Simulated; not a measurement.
This script for the program through its Python package starts 8 runs on CH6OSSn, SMILES SC[O][SnH3]. What input does the engine get in each?

`scan.py`:
```python
import dft as az
import numpy as np


def main() -> None:
    ch6ossn = (
        az.Crystal.molecule()
        .atom("S", [2.046, -0.2035, 0.8212])
        .atom("C", [0.5437, -1.0911, 0.2174])
        .atom("O", [-0.0436, -0.4635, -0.9248])
        .atom("Sn", [-1.155, 1.0092, -0.3109])
        .atom("H", [2.6799, -0.3108, -0.4324])
        .atom("H", [0.8872, -2.087, -0.0766])
        .atom("H", [-0.1637, -1.2179, 1.0439])
        .atom("H", [-0.2772, 2.2009, 0.5947])
        .atom("H", [-1.9492, 1.7831, -1.6619])
        .atom("H", [-2.485, 0.3295, 0.7324])
    )

    symbols = [site.symbol for site in ch6ossn.cartesian_sites]
    start = np.array([site.position_ang for site in ch6ossn.cartesian_sites])
    axis = (start[5] - start[1]) / np.linalg.norm(start[5] - start[1])
    moving = [5]
    lengths, energies = [0.93, 1.01, 1.09, 1.2, 1.37, 1.64, 1.97, 2.41], []
    for length in lengths:
        xyz = start.copy()
        xyz[moving] += (length - np.linalg.norm(start[5] - start[1])) * axis
        point = az.Crystal.molecule()
        for symbol, place in zip(symbols, xyz):
            point = point.atom(symbol, place.tolist())
        calculation = (
            point.calculation()
            .basis(gaussian="def2-SVP")
            .functional("PBE", dispersion="d4")
        )
        rep = calculation.run(threads=1).report
        energies.append(rep["free_energy_ev"])
        print(f"r = {length:6.3f} A  E = {energies[-1]:.5f} eV  <S^2> = {abs(rep['mean_field']['state']['spin_squared']):.3f}")

    print("energy above the lowest point (eV):", [round(e - min(energies), 3) for e in energies])


if __name__ == "__main__":
    main()
```

Run 1:
```yaml
crystal:
  periodic: [false, false, false]
  atoms:
    - { symbol: S, position_ang: [2.046, -0.2035, 0.8212] }
    - { symbol: C, position_ang: [0.5437, -1.0911, 0.2174] }
    - { symbol: O, position_ang: [-0.0436, -0.4635, -0.9248] }
    - { symbol: Sn, position_ang: [-1.155, 1.0092, -0.3109] }
    - { symbol: H, position_ang: [2.6799, -0.3108, -0.4324] }
    - { symbol: H, position_ang: [0.8357785145952232, -1.9379151169880142, -0.03258859764481988] }
    - { symbol: H, position_ang: [-0.1637, -1.2179, 1.0439] }
    - { symbol: H, position_ang: [-0.2772, 2.2009, 0.5947] }
    - { symbol: H, position_ang: [-1.9492, 1.7831, -1.6619] }
    - { symbol: H, position_ang: [-2.485, 0.3295, 0.7324] }
basis:
  gaussian:
    orbitals: def2-SVP
hamiltonian:
  xc: pbe
  dispersion: d4
```

Run 2, against run 1:
```diff
-    - { symbol: H, position_ang: [0.8357785145952232, -1.9379151169880142, -0.03258859764481988] }
+    - { symbol: H, position_ang: [0.8609035481087908, -2.010759428126768, -0.05409299314114847] }
```

Run 3, against run 1:
```diff
-    - { symbol: H, position_ang: [0.8357785145952232, -1.9379151169880142, -0.03258859764481988] }
+    - { symbol: H, position_ang: [0.8860285816223584, -2.0836037392655222, -0.07559738863747707] }
```

Run 4, against run 1:
```diff
-    - { symbol: H, position_ang: [0.8357785145952232, -1.9379151169880142, -0.03258859764481988] }
+    - { symbol: H, position_ang: [0.9205755027035138, -2.1837646670813085, -0.10516593244492886] }
```

Run 5, against run 1:
```diff
-    - { symbol: H, position_ang: [0.8357785145952232, -1.9379151169880142, -0.03258859764481988] }
+    - { symbol: H, position_ang: [0.9739661989198449, -2.338558828251161, -0.15086277287462715] }
```

Run 6, against run 1:
```diff
-    - { symbol: H, position_ang: [0.8357785145952232, -1.9379151169880142, -0.03258859764481988] }
+    - { symbol: H, position_ang: [1.0587631870281355, -2.584408378344455, -0.2234401076747361] }
```

Run 7, against run 1:
```diff
-    - { symbol: H, position_ang: [0.8357785145952232, -1.9379151169880142, -0.03258859764481988] }
+    - { symbol: H, position_ang: [1.162403950271602, -2.884891161791815, -0.31214573909709153] }
```

Run 8, against run 1:
```diff
-    - { symbol: H, position_ang: [0.8357785145952232, -1.9379151169880142, -0.03258859764481988] }
+    - { symbol: H, position_ang: [1.3005916345962236, -3.285534873054962, -0.43041991432689886] }
```

`python scan.py` gives:
```text
r =  0.930 A  E = -19832.51325 eV  <S^2> = 0.000
r =  1.010 A  E = -19833.05658 eV  <S^2> = 0.000
r =  1.090 A  E = -19833.24076 eV  <S^2> = 0.000
r =  1.200 A  E = -19833.14177 eV  <S^2> = 0.000
r =  1.370 A  E = -19832.60064 eV  <S^2> = 0.000
r =  1.640 A  E = -19831.51679 eV  <S^2> = 0.000
r =  1.970 A  E = -19830.34019 eV  <S^2> = 0.000
r =  2.410 A  E = -19829.24380 eV  <S^2> = 0.000
energy above the lowest point (eV): [0.728, 0.184, 0.0, 0.099, 0.64, 1.724, 2.901, 3.997]
```

Notes:
- Total energies depend on the basis set; only differences at equal settings carry meaning.
- The rest of the molecule is held rigid at a force-field or estimated start geometry, and the basis set is modest; single-reference methods fail as a bond breaks.
- def2 sets replace the cores of elements past krypton by effective core potentials.
- The orbitals are restricted, so S² is zero by construction.
- Toward dissociation an unrestricted state can lie under the restricted one, by tenths of an eV for polar bonds under a functional and by 1 to 2 eV or more for others.
- The whole script took 36 s on 1 thread of Arm Neoverse N1, on a shared host, peak memory 0.21 GiB.
